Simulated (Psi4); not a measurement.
# B3LYP/def2-TZVPP (core potential, sweep point 4) run of BaS (SMILES [S][Ba])

Aim: the vertical ionisation energy of BaS at B3LYP/def2-TZVPP (core potential, sweep point 4), from 2 runs. 

Program for the calculation: Psi4 1.11.

## Step 1: The structure to begin with

The species is BaS (2 atoms), meant as a singlet with charge 0. As SMILES, `[S][Ba]`. Geometry: the measured bond length.

Bond lengths: S1–Ba2 2.507 Å.

## Step 2: A single-point energy at B3LYP/def2-TZVPP (core potential, sweep point 4)

input.in reads:

```
memory 1.6 GB

molecule {
  0 1
  S      0.00000000     0.00000000     0.00000000
  Ba     0.00000000     0.00000000     4.73829928
  units au
  symmetry c1
}

set globals {
  basis                def2-TZVPP
  reference            rks
  puream               true
  scf_type             pk
  dft_radial_points    99
  dft_spherical_points 590
}

E, wfn = energy("b3lyp", return_wfn=True)
```

Launch:

```sh
psi4 -n 1 input.in input.out
```

input.out:

```text
Psi4 1.11 release

   => Loading Basis Set <=

    Name: DEF2-TZVPP
    Role: ORBITAL
    Keyword: BASIS

    !!!  WARNING: ECP capability is in beta. Please check occupations closely.  !!!

         ---------------------------------------------------------
                                   SCF
                              RKS Reference
                        1 Threads,   1525 MiB Core
         ---------------------------------------------------------

  ==> Geometry <==

    Molecular point group: c1
    Full point group: C_inf_v

    Geometry (in Bohr), charge = 0, multiplicity = 1:

       Center              X                  Y                   Z               Mass
    ------------   -----------------  -----------------  -----------------  -----------------
         S            0.000000000000     0.000000000000    -3.846519003187    31.972071174400
         BA           0.000000000000     0.000000000000     0.891780276813   137.905247000000

  Running in c1 symmetry.

  Rotational constants: A = ************  B =      0.10331  C =      0.10331 [cm^-1]
  Rotational constants: A = ************  B =   3097.08976  C =   3097.08976 [MHz]
  Nuclear repulsion =   33.767390058147619

  Charge       = 0
  Multiplicity = 1
  Electrons    = 26
  Nalpha       = 13
  Nbeta        = 13

  ==> Algorithm <==

  SCF Algorithm Type is PK.
  DIIS enabled.
  MOM disabled.
  Fractional occupation disabled.
  Guess Type is SAD.
  Energy threshold   = 1.00e-06
  Density threshold  = 1.00e-06
  Integral threshold = 1.00e-12

  ==> Primary Basis <==

  Basis Set: DEF2-TZVPP
    Blend: DEF2-TZVPP
    Number of shells: 28
    Number of basis functions: 82
    Number of Cartesian functions: 94
    Spherical Harmonics?: true
    Max angular momentum: 3

  Core potential: DEF2-TZVPP
    Number of shells: 4
    Number of ECP primitives: 10
    Number of ECP core electrons: 46
    Max angular momentum: 3

  ==> DFT Potential <==

   => LibXC <=

    Version 7.1.2

   => Composite Functional: B3LYP <=

    B3LYP Hyb-GGA Exchange-Correlation Functional

    Deriv               =              1
    GGA                 =           TRUE
    Meta                =          FALSE

    Exchange Hybrid     =           TRUE
    MP2 Hybrid          =          FALSE

   => Exchange Functionals <=

    0.0800   Slater exchange
    0.7200         Becke 88

   => Exact (HF) Exchange <=

    0.2000               HF

   => Correlation Functionals <=

    0.1900   Vosko, Wilk & Nusair (VWN5_RPA)
    0.8100   Lee, Yang & Parr

   => LibXC Density Thresholds  <==

    XC_HYB_GGA_XC_B3LYP:  1.00E-15

   => Molecular Quadrature <=

    Radial Scheme          =       TREUTLER
    Pruning Scheme         =           NONE
    Nuclear Scheme         =       TREUTLER

    Blocking Scheme        =         OCTREE
    BS radius alpha        =              1
    Pruning alpha          =              1
    Radial Points          =             99
    Spherical Points       =            590
    Total Points           =         111974
    Total Blocks           =           1008
    Max Points             =            256
    Max Functions          =             81
    Weights Tolerance      =       1.00E-15

  ==> Integral Setup <==

  Using in-core PK algorithm.
   Calculation information:
      Number of atoms:                   2
      Number of AO shells:              28
      Number of primitives:             50
      Number of atomic orbitals:        94
      Number of basis functions:        82

      Integral cutoff                 1.00e-12
      Number of threads:                 1

  Performing in-core PK
  Using 11583812 doubles for integral storage.
  We computed 78493 shell quartets total.
  Whereas there are 82621 unique shell quartets.

  ==> DiskJK: Disk-Based J/K Matrices <==

    J tasked:                  Yes
    K tasked:                  Yes
    wK tasked:                  No
    Memory [MiB]:              932
    Schwarz Cutoff:          1E-12

  Cached 100.0% of DFT collocation blocks in 0.207 [GiB].

  Minimum eigenvalue in the overlap matrix is 1.2825490738E-02.
  Reciprocal condition number of the overlap matrix is 3.2853357087E-03.
    Using symmetric orthogonalization.

  ==> Pre-Iterations <==

  SCF Guess: Superposition of Atomic Densities via on-the-fly atomic UHF (no occupation information).

   -------------------------
    Irrep   Nso     Nmo
   -------------------------
     A         82      82
   -------------------------
    Total      82      82
   -------------------------

  ==> Iterations <==

                        Total Energy        Delta E     RMS |[F,P]|

   @RKS iter SAD:  -423.46382105744999   -4.23464e+02   0.00000e+00
   @RKS iter   1:  -423.40049963994011    6.33214e-02   9.58008e-03 ADIIS/DIIS
   @RKS iter   2:  -418.39878044378509    5.00172e+00   2.13887e-02 ADIIS/DIIS
   @RKS iter   3:  -423.67120489502071   -5.27242e+00   3.39439e-03 ADIIS/DIIS
   @RKS iter   4:  -423.73105901199654   -5.98541e-02   2.09733e-03 ADIIS/DIIS
   @RKS iter   5:  -423.75251394670073   -2.14549e-02   6.33762e-04 ADIIS/DIIS
   @RKS iter   6:  -423.75350711554211   -9.93169e-04   2.98577e-04 ADIIS/DIIS
   @RKS iter   7:  -423.75399918941628   -4.92074e-04   2.62934e-05 DIIS
   @RKS iter   8:  -423.75400239710456   -3.20769e-06   8.80210e-06 DIIS
   @RKS iter   9:  -423.75400279075632   -3.93652e-07   4.18316e-07 DIIS
  Energy and wave function converged.

  ==> Post-Iterations <==

   Electrons on quadrature grid:
      Ntotal   =   25.9999999454 ; deviation = -5.463e-08

    Orbital Energies [Eh]
    ---------------------

    Doubly Occupied:

       1A    -88.718898     2A     -7.796661     3A     -5.755904
       4A     -5.755904     5A     -5.755415     6A     -1.291046
       7A     -0.714518     8A     -0.703521     9A     -0.703521
      10A     -0.518383    11A     -0.168358    12A     -0.168358
      13A     -0.165647

    Virtual:

      14A     -0.073640    15A     -0.025786    16A     -0.025786
      17A     -0.020369    18A     -0.017931    19A     -0.017930
      20A      0.027820    21A      0.027820    22A      0.034032
      23A      0.050780    24A      0.066707    25A      0.066707
      26A      0.092770    27A      0.092770    28A      0.097023
      29A      0.097025    30A      0.101225    31A      0.142103
      32A      0.193105    33A      0.193105    34A      0.197850
      35A      0.197850    36A      0.211452    37A      0.211452
      38A      0.237296    39A      0.400976    40A      0.424737
      41A      0.424737    42A      0.466492    43A      0.466492
      44A      0.479793    45A      0.543595    46A      0.543595
      47A      0.576259    48A      0.576259    49A      0.581432
      50A      0.581432    51A      0.627489    52A      0.740235
      53A      0.859717    54A      1.553506    55A      1.553508
      56A      1.601495    57A      1.601495    58A      1.632445
      59A      1.769699    60A      1.769699    61A      1.776135
      62A      1.776135    63A      1.797583    64A      1.797583
      65A      1.921992    66A      1.964185    67A      1.964185
      68A      2.053315    69A      5.406113    70A      5.406113
      71A      6.793085    72A      6.793109    73A      6.841561
      74A      6.852896    75A      6.852896    76A      8.812761
      77A      8.963113    78A      8.963113    79A     10.085366
      80A     18.392968    81A     25.814155    82A    256.453607

    Final Occupation by Irrep:
              A
    DOCC [    13 ]
    NA   [    13 ]
    NB   [    13 ]

  @RKS Final Energy:  -423.75400279075632

   => Energetics <=

    Nuclear Repulsion Energy =             33.7673900581476190
    One-Electron Energy =                -661.6654166596323421
    Two-Electron Energy =                 227.9764299615538619
    DFT Exchange-Correlation Energy =     -23.8324061508254665
    Empirical Dispersion Energy =           0.0000000000000000
    VV10 Nonlocal Energy =                  0.0000000000000000
    Total Energy =                       -423.7540027907563172

Computation Completed

Properties will be evaluated at   0.000000,   0.000000,   0.000000 [a0]

Properties computed using the SCF density matrix

 Multipole Moments:

 ------------------------------------------------------------------------------------
     Multipole            Electronic (a.u.)      Nuclear  (a.u.)        Total (a.u.)
 ------------------------------------------------------------------------------------

 L = 1.  Multiply by 2.5417464519 to convert [e a0] to [Debye]
 Dipole X            :          0.0000011            0.0000000            0.0000011
 Dipole Y            :          0.0000005            0.0000000            0.0000005
 Dipole Z            :         56.6748403          -52.6265013            4.0483390
 Magnitude           :                                                    4.0483390

 ------------------------------------------------------------------------------------

	total time  =          6 seconds =       0.10 minutes

    Psi4 run time: 0:00:05.32
```

It took 6.9 s on 1 thread of Intel Xeon Platinum 8259CL at 2.50GHz (Skylake/Cascade Lake), shared host; peak memory 0.53 GiB.

## Step 3: The doublet cation, same level

job.in reads:

```
memory 1.6 GB

molecule molecule1 {
  1 2
  S      0.00000000     0.00000000     0.00000000
  Ba     0.00000000     0.00000000     4.73829928
  units bohr
  symmetry c1
}

set reference uks
set puream true
set scf_type pk
set dft_radial_points 99
set dft_spherical_points 590
set maxiter 150

E, wfn = energy('b3lyp/def2-TZVPP', return_wfn=True)
```

Launch:

```sh
psi4 -i job.in -o job.out -n 1
```

job.out:

```text
Psi4 1.11 release

   => Loading Basis Set <=

    Name: DEF2-TZVPP
    Role: ORBITAL
    Keyword: BASIS

    !!!  WARNING: ECP capability is in beta. Please check occupations closely.  !!!

         ---------------------------------------------------------
                                   SCF
                              UKS Reference
                        1 Threads,   1525 MiB Core
         ---------------------------------------------------------

  ==> Geometry <==

    Molecular point group: c1
    Full point group: C_inf_v

    Geometry (in Bohr), charge = 1, multiplicity = 2:

       Center              X                  Y                   Z               Mass
    ------------   -----------------  -----------------  -----------------  -----------------
         S            0.000000000000     0.000000000000    -3.846519003187    31.972071174400
         BA           0.000000000000     0.000000000000     0.891780276813   137.905247000000

  Running in c1 symmetry.

  Rotational constants: A = ************  B =      0.10331  C =      0.10331 [cm^-1]
  Rotational constants: A = ************  B =   3097.08976  C =   3097.08976 [MHz]
  Nuclear repulsion =   33.767390058147619

  Charge       = 1
  Multiplicity = 2
  Electrons    = 25
  Nalpha       = 13
  Nbeta        = 12

  ==> Algorithm <==

  SCF Algorithm Type is PK.
  DIIS enabled.
  MOM disabled.
  Fractional occupation disabled.
  Guess Type is SAD.
  Energy threshold   = 1.00e-06
  Density threshold  = 1.00e-06
  Integral threshold = 1.00e-12

  ==> Primary Basis <==

  Basis Set: DEF2-TZVPP
    Blend: DEF2-TZVPP
    Number of shells: 28
    Number of basis functions: 82
    Number of Cartesian functions: 94
    Spherical Harmonics?: true
    Max angular momentum: 3

  Core potential: DEF2-TZVPP
    Number of shells: 4
    Number of ECP primitives: 10
    Number of ECP core electrons: 46
    Max angular momentum: 3

  ==> DFT Potential <==

   => LibXC <=

    Version 7.1.2

   => Composite Functional: B3LYP <=

    B3LYP Hyb-GGA Exchange-Correlation Functional

    Deriv               =              1
    GGA                 =           TRUE
    Meta                =          FALSE

    Exchange Hybrid     =           TRUE
    MP2 Hybrid          =          FALSE

   => Exchange Functionals <=

    0.0800   Slater exchange
    0.7200         Becke 88

   => Exact (HF) Exchange <=

    0.2000               HF

   => Correlation Functionals <=

    0.1900   Vosko, Wilk & Nusair (VWN5_RPA)
    0.8100   Lee, Yang & Parr

   => LibXC Density Thresholds  <==

    XC_HYB_GGA_XC_B3LYP:  1.00E-15

   => Molecular Quadrature <=

    Radial Scheme          =       TREUTLER
    Pruning Scheme         =           NONE
    Nuclear Scheme         =       TREUTLER

    Blocking Scheme        =         OCTREE
    BS radius alpha        =              1
    Pruning alpha          =              1
    Radial Points          =             99
    Spherical Points       =            590
    Total Points           =         111974
    Total Blocks           =           1008
    Max Points             =            256
    Max Functions          =             81
    Weights Tolerance      =       1.00E-15

  ==> Integral Setup <==

  Using in-core PK algorithm.
   Calculation information:
      Number of atoms:                   2
      Number of AO shells:              28
      Number of primitives:             50
      Number of atomic orbitals:        94
      Number of basis functions:        82

      Integral cutoff                 1.00e-12
      Number of threads:                 1

  Performing in-core PK
  Using 11583812 doubles for integral storage.
  We computed 78493 shell quartets total.
  Whereas there are 82621 unique shell quartets.

  ==> DiskJK: Disk-Based J/K Matrices <==

    J tasked:                  Yes
    K tasked:                  Yes
    wK tasked:                  No
    Memory [MiB]:              932
    Schwarz Cutoff:          1E-12

  Cached 100.0% of DFT collocation blocks in 0.207 [GiB].

  Minimum eigenvalue in the overlap matrix is 1.2825490738E-02.
  Reciprocal condition number of the overlap matrix is 3.2853357087E-03.
    Using symmetric orthogonalization.

  ==> Pre-Iterations <==

  SCF Guess: Superposition of Atomic Densities via on-the-fly atomic UHF (no occupation information).

   -------------------------
    Irrep   Nso     Nmo
   -------------------------
     A         82      82
   -------------------------
    Total      82      82
   -------------------------

  ==> Iterations <==

                        Total Energy        Delta E     RMS |[F,P]|

   @UKS iter SAD:  -423.46382105744999   -4.23464e+02   0.00000e+00
   @UKS iter   1:  -423.38352674183068    8.02943e-02   6.45424e-03 DIIS/ADIIS
   @UKS iter   2:  -422.79818286162816    5.85344e-01   1.22156e-02 DIIS/ADIIS
   @UKS iter   3:  -423.49651870563048   -6.98336e-01   1.72042e-03 DIIS/ADIIS
   @UKS iter   4:  -423.50757602928257   -1.10573e-02   9.49214e-04 DIIS/ADIIS
   @UKS iter   5:  -423.51070247096328   -3.12644e-03   1.93515e-04 DIIS/ADIIS
   @UKS iter   6:  -423.51086948129006   -1.67010e-04   2.51135e-05 DIIS
   @UKS iter   7:  -423.51087301482261   -3.53353e-06   9.03198e-06 DIIS
   @UKS iter   8:  -423.51087339322424   -3.78402e-07   1.25431e-06 DIIS
   @UKS iter   9:  -423.51087340403672   -1.08125e-08   2.61060e-07 DIIS
  Energy and wave function converged.

  ==> Post-Iterations <==

   Electrons on quadrature grid:
      Nalpha   =   12.9999999979 ; deviation = -2.104e-09
      Nbeta    =   11.9999999845 ; deviation = -1.554e-08
      Ntotal   =   24.9999999824 ; deviation = -1.765e-08

   @Spin Contamination Metric:   4.001857620E-03
   @S^2 Expected:                7.500000000E-01
   @S^2 Observed:                7.540018576E-01
   @S   Expected:                5.000000000E-01
   @S   Observed:                5.000000000E-01

    Orbital Energies [Eh]
    ---------------------

    Alpha Occupied:

       1A    -88.996058     2A     -8.072719     3A     -6.043830
       4A     -6.027791     5A     -6.027791     6A     -1.529519
       7A     -0.966769     8A     -0.933264     9A     -0.933264
      10A     -0.790734    11A     -0.452769    12A     -0.414393
      13A     -0.414393

    Alpha Virtual:

      14A     -0.235988    15A     -0.207972    16A     -0.207971
      17A     -0.191480    18A     -0.191480    19A     -0.180385
      20A     -0.129833    21A     -0.129833    22A     -0.099595
      23A     -0.068330    24A     -0.057287    25A     -0.051404
      26A     -0.051404    27A     -0.044685    28A     -0.044685
      29A     -0.039095    30A     -0.039092    31A     -0.033891
      32A     -0.033891    33A     -0.032224    34A     -0.032221
      35A     -0.028047    36A     -0.013421    37A     -0.013421
      38A      0.029347    39A      0.172642    40A      0.214480
      41A      0.214480    42A      0.229100    43A      0.229100
      44A      0.250701    45A      0.293297    46A      0.293297
      47A      0.387523    48A      0.387525    49A      0.388638
      50A      0.388638    51A      0.418915    52A      0.521752
      53A      0.622363    54A      1.306440    55A      1.306442
      56A      1.331974    57A      1.331974    58A      1.353106
      59A      1.500382    60A      1.500382    61A      1.513715
      62A      1.513715    63A      1.531969    64A      1.531969
      65A      1.643238    66A      1.717848    67A      1.717848
      68A      1.766127    69A      5.201588    70A      5.201588
      71A      6.531180    72A      6.531204    73A      6.557124
      74A      6.573998    75A      6.573998    76A      8.532010
      77A      8.696889    78A      8.696889    79A      9.855035
      80A     18.120457    81A     25.595012    82A    256.265104

    Beta Occupied:

       1A    -88.990366     2A     -8.067518     3A     -6.026402
       4A     -6.024459     5A     -6.024459     6A     -1.525786
       7A     -0.950747     8A     -0.930520     9A     -0.930520
      10A     -0.752485    11A     -0.402804    12A     -0.402804

    Beta Virtual:

      13A     -0.326151    14A     -0.234936    15A     -0.207181
      16A     -0.207181    17A     -0.188377    18A     -0.188377
      19A     -0.171194    20A     -0.128384    21A     -0.128384
      22A     -0.099344    23A     -0.068289    24A     -0.060360
      25A     -0.057857    26A     -0.057847    27A     -0.050069
      28A     -0.050069    29A     -0.048847    30A     -0.048847
      31A     -0.045257    32A     -0.045257    33A     -0.034175
      34A     -0.034174    35A     -0.026174    36A     -0.014493
      37A     -0.014493    38A      0.032001    39A      0.197108
      40A      0.223192    41A      0.223192    42A      0.232714
      43A      0.232714    44A      0.281032    45A      0.320266
      46A      0.320266    47A      0.388598    48A      0.388598
      49A      0.389867    50A      0.389867    51A      0.429109
      52A      0.532357    53A      0.639506    54A      1.309220
      55A      1.309223    56A      1.358037    57A      1.358037
      58A      1.393439    59A      1.527763    60A      1.527764
      61A      1.533553    62A      1.533553    63A      1.558183
      64A      1.558183    65A      1.687397    66A      1.725428
      67A      1.725428    68A      1.812185    69A      5.195304
      70A      5.195304    71A      6.532543    72A      6.532568
      73A      6.573838    74A      6.585901    75A      6.585901
      76A      8.557990    77A      8.702127    78A      8.702127
      79A      9.856053    80A     18.130298    81A     25.537972
      82A    256.064229

    Final Occupation by Irrep:
              A
    DOCC [    12 ]
    SOCC [     1 ]
    NA   [    13 ]
    NB   [    12 ]

  @UKS Final Energy:  -423.51087340403672

   => Energetics <=

    Nuclear Repulsion Energy =             33.7673900581476190
    One-Electron Energy =                -655.1219738771573020
    Two-Electron Energy =                 221.4741556256511217
    DFT Exchange-Correlation Energy =     -23.6304452106781646
    Empirical Dispersion Energy =           0.0000000000000000
    VV10 Nonlocal Energy =                  0.0000000000000000
    Total Energy =                       -423.5108734040367153

  UHF NO Occupations:
  HONO-2 :   11  A 1.9997206
  HONO-1 :   12  A 1.9986740
  HONO-0 :   13  A 1.0000000
  LUNO+0 :   14  A 0.0013260
  LUNO+1 :   15  A 0.0002794
  LUNO+2 :   16  A 0.0002794
  LUNO+3 :   17  A 0.0001092

Computation Completed

Properties will be evaluated at   0.000000,   0.000000,   0.000000 [a0]

Properties computed using the SCF density matrix

 Multipole Moments:

 ------------------------------------------------------------------------------------
     Multipole            Electronic (a.u.)      Nuclear  (a.u.)        Total (a.u.)
 ------------------------------------------------------------------------------------

 L = 1.  Multiply by 2.5417464519 to convert [e a0] to [Debye]
 Dipole X            :          0.0000156            0.0000000            0.0000156
 Dipole Y            :         -0.0000045            0.0000000           -0.0000045
 Dipole Z            :         55.2308136          -52.6265013            2.6043123
 Magnitude           :                                                    2.6043123

 ------------------------------------------------------------------------------------

	total time  =          7 seconds =       0.12 minutes

    Psi4 run time: 0:00:07.22
```

Run time: 8.7 s. Hardware: 1 thread of Intel Xeon Platinum 8259CL at 2.50GHz (Skylake/Cascade Lake), shared host; peak memory 0.53 GiB.

## Step 4: Summary of results

Level: B3LYP/def2-TZVPP (core potential, sweep point 4).

```
                                          quantity          value
                         singlet BaS: total energy  -423.75400 Eh
                        singlet BaS: dipole moment        10.29 D
                          singlet BaS: HOMO energy       -4.51 eV
                          singlet BaS: LUMO energy       -2.00 eV
                        singlet BaS: HOMO–LUMO gap        2.50 eV
                      doublet cation: total energy  -423.51087 Eh
doublet cation: HOMO energy (highest over α and β)      -10.96 eV
 doublet cation: LUMO energy (lowest over α and β)       -8.88 eV
                              doublet cation: ⟨S²⟩          0.754
vertical ionisation energy (to the doublet cation)       6.616 eV
```

Removing an electron at fixed nuclei costs 6.62 eV (638 kJ/mol). −ε(HOMO) before ionisation, 4.51 eV, is 2.11 eV below this ionisation energy.
